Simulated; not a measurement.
# FeO (Wuestite): the cost of one run

Computed with the Python package of the program. Level of theory: DFT LDA+U, plane waves, PAW.

### Step 1. The structure

The structure is trigonal, space group R-3m (No. 166). The conventional cell has a = 3.038 Å, b = 3.038 Å, c = 7.559 Å, α = 90.00°, β = 90.00°, γ = 120.00°. Fe (site symmetry -3m) is surrounded by 6 O at 2.16 Å. O (site symmetry -3m) has 6 Fe at 2.16 Å as nearest neighbours.

The script holds or builds the structure itself.

### Step 2. Script

File eos_feo.py:

```python
# -*- coding: utf-8 -*-
"""Equation of state of FeO."""

import dft as az
import numpy as np
from scipy.optimize import curve_fit

vectors0 = np.array([
    [1.51882, 0.87689, 2.51958],
    [-1.51882, 0.87689, 2.51958],
    [0.0, -1.75378, 2.51958],
])
sites = [
    ("Fe", [0.0, 0.0, 0.0], 2.4),
    ("O", [0.5, 0.5, 0.5], 0.0),
]


def make_crystal(cell):
    crystal = az.Crystal(lattice=az.Lattice.of(cell))
    for symbol, position, moment in sites:
        crystal = crystal.atom(symbol, position, moment=moment or None)
    return crystal

def vinet(v, e0, v0, b0, b1):
    eta = (v / v0) ** (1 / 3)
    return e0 + 2 * b0 * v0 / (b1 - 1) ** 2 * (2 - (5 + 3 * b1 * (eta - 1) - 3 * eta) * np.exp(-1.5 * (b1 - 1) * (eta - 1)))


def main():
    # scale the volume, keep shape and fractions
    volumes, energies, pressures = [], [], []
    for scale in np.linspace(0.95, 1.07, 5):
        cell = vectors0 * scale ** (1 / 3)
        model = (
            make_crystal(cell).calculation()
            .functional("LDA")
            .basis(12 * az.Ha)
            .occupations("gaussian")
            .spin(az.SpinTreatment.COLLINEAR)
            .hubbard("Fe", "d", u_eff=4.0)  # on-site correction of the localised shell
            .scf(tolerance=1e-08, algorithm="density_mixing")
            .kpoints(9, 9, 9)
            .stress()
        )
        summary = model.run(threads=1).report
        volumes.append(abs(np.linalg.det(cell)) / len(sites))
        energies.append(summary["free_energy_ev"] / len(sites))
        pressures.append(np.trace(summary["stress_gpa"]) / 3)
        print(f"V = {volumes[-1]:8.4f} A^3/atom  F = {energies[-1]:.5f} eV/atom  P = {pressures[-1]:8.3f} GPa")

    guess = (min(energies), volumes[int(np.argmin(energies))], 0.5, 4.5)
    (e0, v0, b0, b1), _ = curve_fit(vinet, np.array(volumes), np.array(energies), p0=guess, maxfev=20000)
    print(f"Vinet fit: V0 = {v0:.4f} A^3/atom, B0 = {160.21766 * b0:.1f} GPa, B1 = {b1:.2f}")
    print("largest residual", round(1000 * float(np.abs(vinet(np.array(volumes), e0, v0, b0, b1) - energies).max()), 3), "meV/atom")


if __name__ == "__main__":
    main()
```

### Step 3. What the engine is handed

The engine receives this input (first run):

```yaml
crystal:
  lattice:
    - [1.4930723140516289, 0.8620245858421227, 2.476867002698281]
    - [-1.4930723140516289, 0.8620245858421227, 2.476867002698281]
    - [0.0, -1.7240491716842454, 2.476867002698281]
  atoms:
    - { symbol: Fe, position: [0.0, 0.0, 0.0], spin: 2.4 }
    - { symbol: O, position: [0.5, 0.5, 0.5] }
basis:
  ecutwfc: 326.536634951856
kpoints:
  mp_grid:
    grid: [9, 9, 9]
hamiltonian:
  xc: lda
  hubbard:
    - { species: Fe, l: d, u_eff: 4.0 }
magnetization:
  spin_polarized: true
scf:
  algorithm: density_mixing
  convergence:
    dr2_threshold: 1.0e-08
  occupations:
    method: gaussian
output:
  stress: true
```

### Step 4. Launch

Run with:

```console
python eos_feo.py
```

**Question.** How long does this script take on 1 thread of Arm Neoverse V1, shared host, and how much memory does it need?

About 46 s, with a peak of 0.44 GiB.
